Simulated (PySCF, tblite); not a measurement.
# C4H7BO2Se: geometry, infrared bands and NMR shifts

What infrared bands and NMR shifts should C4H7BO2Se (`OB(O)C1=C[Se]CC1`) show?

Programs: tblite 0.8.0 and PySCF 2.14.0, with density-fitted response routines of our own. Each step states its level of theory. These are calculated values for one molecule in the gas phase, unless marked as measured. Atoms are numbered from 0 throughout.

## (1) The molecule as given

15 atoms, charge 0, multiplicity 1; geometry from: force field or distance geometry start.

Bonds of the start (Å): O0–B1 1.49, B1–O2 1.48, B1–C3 1.59, C3–C4 1.30, C4–Se5 1.96, Se5–C6 1.98, C6–C7 1.51, C7–C3 1.46, O0–H8 0.99, O2–H9 0.98, C4–H10 1.08, C6–H11 1.08, C6–H12 1.10, C7–H13 1.12, C7–H14 1.14.

## (2) Geometry optimisation with GFN2-xTB

The job: settings as JSON, then the geometry in Å.

```
{"job": {"kind": "relax", "xc": "GFN2-xTB", "basis": "xTB"}, "charge": 0, "multiplicity": 1}
O      2.371700     0.396500     1.321000
B      1.701400    -0.121500     0.095400
O      2.153500    -1.435900    -0.411200
C      0.189400     0.256900    -0.194900
C     -0.164000     1.493000    -0.413300
Se    -2.102600     1.426700    -0.711000
C     -2.158500    -0.254200     0.342800
C     -0.855300    -0.760800    -0.234800
H      2.281300     1.383800     1.351900
H      2.816300    -1.254700    -1.116900
H      0.461000     2.368900    -0.452800
H     -3.033900    -0.853900     0.120400
H     -2.037100     0.037000     1.397700
H     -0.555100    -1.736900     0.226100
H     -1.072600    -0.936900    -1.342400
```

The run is started by

```bash
OMP_NUM_THREADS=1 python probes_run.py task.json out
```

The driver reads the jobs from task.json and runs them one after another.

What it wrote:

```text
step      E/eV     max force
  0    -671.13577    3.522
  1    -671.77808    2.236
  2    -672.05013    1.243
  3    -672.14465    1.181
  4    -672.28737    0.886
  5    -672.33388    0.777
  6    -672.41953    0.925
  7    -672.46941    0.760
  8    -672.54090    0.645
  9    -672.59326    0.722
 10    -672.65945    0.781
 11    -672.71525    0.949
 12    -672.73470    1.578
 13    -672.80806    0.809
 14    -672.85496    0.400
 15    -672.88696    0.545
 16    -672.90467    0.369
 17    -672.93199    0.274
 18    -672.94142    0.256
 19    -672.95036    0.271
 20    -672.95654    0.314
 21    -672.96207    0.252
 22    -672.96697    0.183
 23    -672.97066    0.139
 24    -672.97378    0.186
 25    -672.97705    0.190
 26    -672.97973    0.136
 27    -672.98196    0.126
 28    -672.98397    0.110
 29    -672.98607    0.163
 30    -672.98830    0.157
 31    -672.99049    0.102
 32    -672.99246    0.105
 33    -672.99429    0.097
 34    -672.99617    0.134
 35    -672.99792    0.116
 36    -672.99935    0.088
 37    -673.00064    0.094
 38    -673.00216    0.123
 39    -673.00410    0.170
 40    -673.00620    0.150
 41    -673.00798    0.133
 42    -673.00925    0.111
 43    -673.01029    0.092
 44    -673.01140    0.112
 45    -673.01260    0.092
 46    -673.01381    0.098
 47    -673.01508    0.097
 48    -673.01651    0.125
 49    -673.01831    0.142
 50    -673.02065    0.149
 51    -673.02310    0.161
 52    -673.02593    0.143
 53    -673.02835    0.126
 54    -673.03019    0.111
 55    -673.03154    0.146
 56    -673.03334    0.127
 57    -673.03501    0.099
 58    -673.03648    0.094
 59    -673.03732    0.081
 60    -673.03802    0.056
 61    -673.03858    0.058
 62    -673.03900    0.048
 63    -673.03935    0.051
 64    -673.03968    0.054
 65    -673.04007    0.058
 66    -673.04062    0.065
 67    -673.04134    0.067
 68    -673.04214    0.062
 69    -673.04293    0.076
 70    -673.04383    0.116
 71    -673.04496    0.137
 72    -673.04607    0.103
 73    -673.04563    0.124
 74    -673.04715    0.048
 75    -673.04736    0.060
 76    -673.04764    0.045
 77    -673.04793    0.033
 78    -673.04821    0.033
 79    -673.04850    0.033
 80    -673.04869    0.027
 81    -673.04884    0.030
 82    -673.04896    0.027
 83    -673.04909    0.025
 84    -673.04923    0.022
 85    -673.04933    0.028
 86    -673.04941    0.029
 87    -673.04951    0.026
 88    -673.04964    0.023
 89    -673.04978    0.023
 90    -673.04992    0.025
 91    -673.05005    0.031
 92    -673.05025    0.046
 93    -673.05059    0.063
 94    -673.05111    0.071
 95    -673.05167    0.057
 96    -673.05211    0.060
 97    -673.05247    0.058
 98    -673.05293    0.066
 99    -673.05368    0.081
100    -673.05466    0.102
101    -673.05545    0.108
102    -673.05627    0.072
103    -673.05685    0.050
104    -673.05733    0.069
105    -673.05775    0.058
106    -673.05827    0.041
107    -673.05837    0.041
108    -673.05848    0.030
109    -673.05858    0.028
110    -673.05868    0.023
111    -673.05877    0.029
112    -673.05886    0.036
113    -673.05896    0.033
114    -673.05908    0.033
115    -673.05919    0.022
116    -673.05929    0.027
117    -673.05936    0.031
118    -673.05949    0.030
119    -673.05961    0.024
120    -673.05968    0.021
121    -673.05971    0.019
122    -673.05973    0.011
123    -673.05976    0.012
124    -673.05978    0.012
125    -673.05980    0.010
126    -673.05981    0.010
```

Along the way: (not every step is listed)

```csv
step,energy from step 0 (eV),largest force (eV/Å)
0,0.0000,3.5217
1,-0.6423,2.2356
2,-0.9144,1.2426
3,-1.0089,1.1813
4,-1.1516,0.8858
5,-1.1981,0.7772
6,-1.2838,0.9248
7,-1.3336,0.7596
8,-1.4051,0.6447
19,-1.8146,0.2707
30,-1.8525,0.1570
41,-1.8722,0.1327
52,-1.8902,0.1426
63,-1.9036,0.0509
74,-1.9114,0.0485
85,-1.9136,0.0277
96,-1.9163,0.0600
107,-1.9226,0.0408
118,-1.9237,0.0298
121,-1.9239,0.0191
122,-1.9240,0.0114
123,-1.9240,0.0121
124,-1.9240,0.0120
125,-1.9240,0.0102
126,-1.9240,0.0098
```

Distances of close pairs at the start and the end, largest changes first:

```csv
bond,before (Å),after (Å),change (Å)
B1–O2,1.479,1.351,-0.129
O0–B1,1.490,1.362,-0.128
C4–Se5,1.962,1.889,-0.073
C3–C7,1.459,1.509,+0.050
C7–H14,1.142,1.094,-0.049
O0–H8,0.992,0.955,-0.037
C3–C4,1.304,1.335,+0.031
C7–H13,1.120,1.090,-0.030
```

The final coordinates are the input of the step that follows.

## (3) Harmonic vibrations with GFN2-xTB

The job: settings as JSON, then the geometry in Å.

```
{"job": {"kind": "ir", "xc": "GFN2-xTB", "basis": "xTB"}, "charge": 0, "multiplicity": 1}
O      2.741877     0.708825     0.186890
B      1.713970    -0.167791     0.014450
O      2.013351    -1.478058    -0.121396
C      0.199236     0.248969    -0.029710
C     -0.254222     1.499463     0.087787
Se    -2.128757     1.720908     0.015388
C     -2.234446    -0.249233     0.122043
C     -0.864970    -0.792253    -0.276971
H      2.510748     1.630446     0.279718
H      2.952614    -1.662614    -0.085368
H      0.342776     2.387805     0.218671
H     -3.037696    -0.600433    -0.524057
H     -2.478813    -0.491900     1.158446
H     -0.638140    -1.705111     0.273938
H     -0.841941    -1.041035    -1.341740
```

What it wrote:

```text
mode    cm-1     km/mol
  1      31.5      3.03
  2      91.5      0.52
  3     127.1      3.03
  4     139.8      1.10
  5     263.6      2.68
  6     360.0      1.14
  7     370.8      3.06
  8     396.4      1.10
  9     486.9     47.05
 10     531.3     66.37
 11     562.6     23.32
 12     599.1      1.19
 13     630.9    300.14
 14     684.5     30.35
 15     743.4     13.60
 16     778.0      2.41
 17     841.1      5.11
 18     941.2    151.46
 19     952.4     85.27
 20     957.8     78.54
 21    1000.5     59.29
 22    1059.4     32.16
 23    1097.8      0.55
 24    1149.5      3.62
 25    1160.6     14.68
 26    1225.4    106.83
 27    1255.3    436.91
 28    1282.4    386.47
 29    1300.2    155.67
 30    1438.8      2.53
 31    1469.4      5.24
 32    1593.1    192.68
 33    2944.4      3.14
 34    2953.9     41.48
 35    2991.6     20.48
 36    2998.3     17.41
 37    3074.2     31.27
 38    3617.7     22.85
 39    3662.9      8.14
```

The strongest bands and the atoms that carry them (share of the mass-weighted mode):

```csv
cm⁻¹,km/mol,atoms
631,300.1,"H9 64 %, B1 18 %, O2 11 %"
941,151.5,"H8 69 %, O2 12 %"
952,85.3,"H9 28 %, C7 10 %"
1225,106.8,"H12 46 %, H13 13 %, C6 11 %"
1255,436.9,"B1 44 %, H14 18 %, C3 11 %"
1282,386.5,"B1 64 %, O2 17 %"
1300,155.7,"C7 29 %, H14 22 %, C3 15 %, H13 14 %"
1593,192.7,"C3 57 %, C4 39 %"
```

## (4) NMR shieldings: PBE0/pcSseg-1

Settings changed since step 3:

```diff
@@ -1,2 +1,2 @@
-{"job": {"kind": "ir", "xc": "GFN2-xTB", "basis": "xTB"}, "charge": 0, "multiplicity": 1}
+{"job": {"kind": "nmr", "xc": "PBE0", "basis": "pcSseg-1"}, "charge": 0, "multiplicity": 1}
 O      2.741877     0.708825     0.186890
```

With the program's defaults for keys left out, this is: GIAO PBE0/pcSseg-1 NMR shielding, non-relativistic, gas phase.

What it wrote:

```text
coarse grid: 60896 points
cycle   1  E = -2732.4855334964  dE =  2.219e-01  |g| = 1.097e+00  |ddm| = 3.735e+00
cycle   2  E = -2732.3481524322  dE =  1.374e-01  |g| = 1.296e+00  |ddm| = 1.453e+00
cycle   3  E = -2732.6309359420  dE = -2.828e-01  |g| = 1.958e-01  |ddm| = 1.046e+00
cycle   4  E = -2732.6373662753  dE = -6.430e-03  |g| = 9.483e-02  |ddm| = 2.482e-01
cycle   5  E = -2732.6396084159  dE = -2.242e-03  |g| = 2.017e-02  |ddm| = 9.577e-02
cycle   6  E = -2732.6396885540  dE = -8.014e-05  |g| = 3.222e-03  |ddm| = 1.586e-02
cycle   7  E = -2732.6396900506  dE = -1.497e-06  |g| = 1.713e-03  |ddm| = 4.751e-03
final grid: 129136 points
cycle   8  E = -2732.6397850790  dE =  1.064e-06  |g| = 2.691e-03  |ddm| = 5.315e-03
cycle   9  E = -2732.6397822151  dE =  2.864e-06  |g| = 4.265e-03  |ddm| = 7.527e-03
cycle  10  E = -2732.6397870390  dE = -4.824e-06  |g| = 2.087e-04  |ddm| = 4.600e-03
cycle  11  E = -2732.6397870466  dE = -7.622e-09  |g| = 4.462e-05  |ddm| = 1.908e-04
cycle  12  E = -2732.6397870471  dE = -5.080e-10  |g| = 1.094e-05  |ddm| = 5.091e-05
converged SCF energy = -2732.6397870471

GIAO shielding tensors (ppm)
atom      isotropic    diamagn.    paramagn.     s11        s22        s33       span
  0 O      229.037     386.642    -157.605    126.957    273.080    287.074    160.116
  1 B       78.394     194.385    -115.991     66.376     76.433     92.374     25.998
  2 O      223.523     386.476    -162.953    132.216    260.193    278.161    145.945
  3 C       44.795     258.896    -214.101    -51.277     54.120    131.543    182.820
  4 C       35.708     254.269    -218.561    -64.016     48.794    122.346    186.362
  5 Se    1357.331    2997.734   -1640.403    946.735   1038.865   2086.391   1139.656
  6 C      148.565     246.644     -98.078     98.868    169.136    177.691     78.823
  7 C      143.572     245.255    -101.683    106.947    156.514    167.254     60.307
  8 H       27.513      32.589      -5.077     20.064     26.206     36.268     16.204
  9 H       27.691      29.131      -1.439     21.407     23.698     37.969     16.562
 10 H       25.007      32.996      -7.989     22.512     24.434     28.073      5.562
 11 H       28.475      28.490      -0.015     22.938     26.632     35.854     12.917
 12 H       28.228      29.035      -0.806     21.350     27.112     36.224     14.874
 13 H       28.267      30.222      -1.955     22.361     28.098     34.342     11.981
 14 H       28.629      29.719      -1.090     23.233     28.065     34.590     11.357
```

Run time: 74 s. Hardware: 1 thread of Arm Neoverse N1, shared host; peak memory 1 GiB.

The references, computed at this level on geometries of the same kind, shield at (ppm): ¹H TMS 31.72, ¹³C TMS 186.9, ¹⁷O H2O 336.1, ¹¹B BF3·OEt2 100.1, ⁷⁷Se Me2Se 1758. Their shielding less the atom's gives the shift. The references are single molecules in the gas phase, so shifts against H2O, NH3, PH3, H3PO4 or CFCl3 are not on the usual liquid scales and can be off by tens of ppm. Atoms listed in one row are averaged.

```csv
atoms,environment,σ (ppm),δ (ppm)
C4,alkene CH,35.7,151.2
C3,fully substituted alkene carbon,44.8,142.1
C7,allylic sp3 CH2,143.6,43.4
C6,sp3 CH2 bonded to Se,148.6,38.4
H10,hydrogen on an alkene CH,25.01,6.71
"H8, H9",hydrogen on an oxygen bonded to B,27.60,4.12
"H11, H12",hydrogen on an sp3 CH2 bonded to Se,28.35,3.37
"H13, H14",hydrogen on an allylic sp3 CH2,28.45,3.27
"O0, O2","oxygen bonded to B, H",226.3,109.8
B1,"boron bonded to C, 2 O",78.4,21.7
Se5,"selenium bonded to 2 C, in a 5-membered ring",1357,401
```

Charges from the same density, by scheme (e):

```csv
atoms,Mulliken,IAO,Hirshfeld,ESP fit
"O0, O2",-0.41,-0.55,-0.26,-0.69
B1,0.61,0.48,0.23,0.54
C3,-0.37,-0.17,-0.10,0.13
C4,-0.18,-0.27,-0.08,-0.52
Se5,-0.02,0.18,0.04,-0.03
C6,-0.25,-0.36,-0.08,-0.20
C7,-0.14,-0.25,-0.07,-0.17
```

Mayer bond orders: O0–B1 1.21, B1–O2 1.25, B1–C3 0.89, C3–C4 1.76, C4–Se5 1.09, Se5–C6 1.00, C6–C7 1.01, C7–C3 1.04.

Ring of atoms C3, C4, Se5, C6, C7: NICS(0) -4.7, NICS(1) -3.1, NICS(1)zz -0.4 ppm (means of both faces).

Orbitals, density, ELF and potential are computed afterwards from the orbital file.

Frontier orbitals at PBE0/pcSseg-1, with the share of their density that lies nearest to each atom:

```csv
orbital,energy (eV),lies on
HOMO,-5.87,Se5 59 %; C3 18 %; C4 7 %
LUMO,-0.58,C4 29 %; C3 22 %; B1 17 %
```

ELF in a plane through or near 11 of the atoms.

Values, 10 rows by 14 columns:
```
0.00 0.00 0.00 0.00 0.00 0.00 0.00 0.00 0.00 0.00 0.00 0.00 0.00 0.00
0.00 0.00 0.00 0.00 0.00 0.00 0.02 0.00 0.01 0.10 0.12 0.01 0.00 0.00
0.00 0.00 0.00 0.00 0.00 0.38 0.99 0.79 0.13 0.73 0.85 0.38 0.01 0.00
0.00 0.00 0.02 0.69 0.93 0.02 0.94 0.48 0.80 0.64 0.33 0.43 0.03 0.00
0.00 0.01 0.69 0.86 0.72 0.27 0.57 0.86 0.09 0.77 0.61 0.06 0.01 0.00
0.00 0.00 0.30 0.33 0.30 0.48 0.81 0.89 0.60 0.42 0.67 0.80 0.10 0.00
0.00 0.00 0.20 0.83 0.69 0.75 0.02 0.70 0.84 0.28 0.49 0.60 0.04 0.00
0.00 0.00 0.35 0.85 0.61 0.85 0.04 0.66 0.85 0.05 0.01 0.00 0.00 0.00
0.00 0.00 0.00 0.00 0.01 0.03 0.00 0.00 0.01 0.00 0.00 0.00 0.00 0.00
0.00 0.00 0.00 0.00 0.00 0.00 0.00 0.00 0.00 0.00 0.00 0.00 0.00 0.00
```
The map spans 11.3 Å across and 10.0 Å up, centred on the molecule. Atoms in the plane (x, y in Å): O0 (-2.8, 0.6), B1 (-1.7, -0.2), O2 (-2.0, -1.5), C3 (-0.2, 0.2), C4 (0.2, 1.5), Se5 (2.1, 1.8), C6 (2.2, -0.2), C7 (0.9, -0.8), H8 (-2.6, 1.6), H9 (-2.9, -1.8), H10 (-0.4, 2.4).

On the surface of density 0.002 e/bohr³ the electrostatic potential runs from -1.19 V near O2 to 2.29 V near H8.

## (5) Outcome

| quantity | value |
| --- | --- |
| strongest single infrared mode (GFN2-xTB) | 1255 cm⁻¹, 437 km/mol |
| zero-point energy (GFN2-xTB) | 68.3 kcal/mol |
| ¹³C shifts against TMS (PBE0/pcSseg-1) | 151.2, 142.1, 43.4, 38.4 ppm |
| ¹H shifts against TMS (PBE0/pcSseg-1, means over atoms taken as alike) | 6.71, 4.12, 3.37, 3.27 ppm |
| ¹⁷O shifts against H2O (PBE0/pcSseg-1, means over atoms taken as alike) | 109.8 ppm |
| ¹¹B shifts against BF3·OEt2 (PBE0/pcSseg-1) | 21.7 ppm |
| ⁷⁷Se shifts against Me2Se (PBE0/pcSseg-1) | 401 ppm |
| surface potential, least and greatest | -1.19 V and 2.29 V |

**Reading.** Relaxing lowered the energy by 1.924 eV in 126 steps; the close pair that moved most is B1–O2, from 1.479 to 1.351 Å. All 39 modes are real, so the xTB geometry is a minimum. The strongest single mode, at 1255 cm⁻¹, is carried by B1, H14, C3. Unscaled tight-binding wavenumbers are off by several per cent, some by more. Its intensities can rank the bands wrongly. H10 (hydrogen on an alkene CH) lies farthest downfield among hydrogen, at 6.71 ppm; olefinic region. At PBE0/pcSseg-1: The widest tensor belongs to Se5: span 1140 ppm, with a paramagnetic part of -1640 ppm. By nearest atom (PBE0/pcSseg-1), the HOMO sits on Se5 59 %; C3 18 % and the LUMO on C4 29 %; C3 22 %. Spin-orbit coupling is left out, which matters for shieldings and couplings at and beside the heavy atoms.
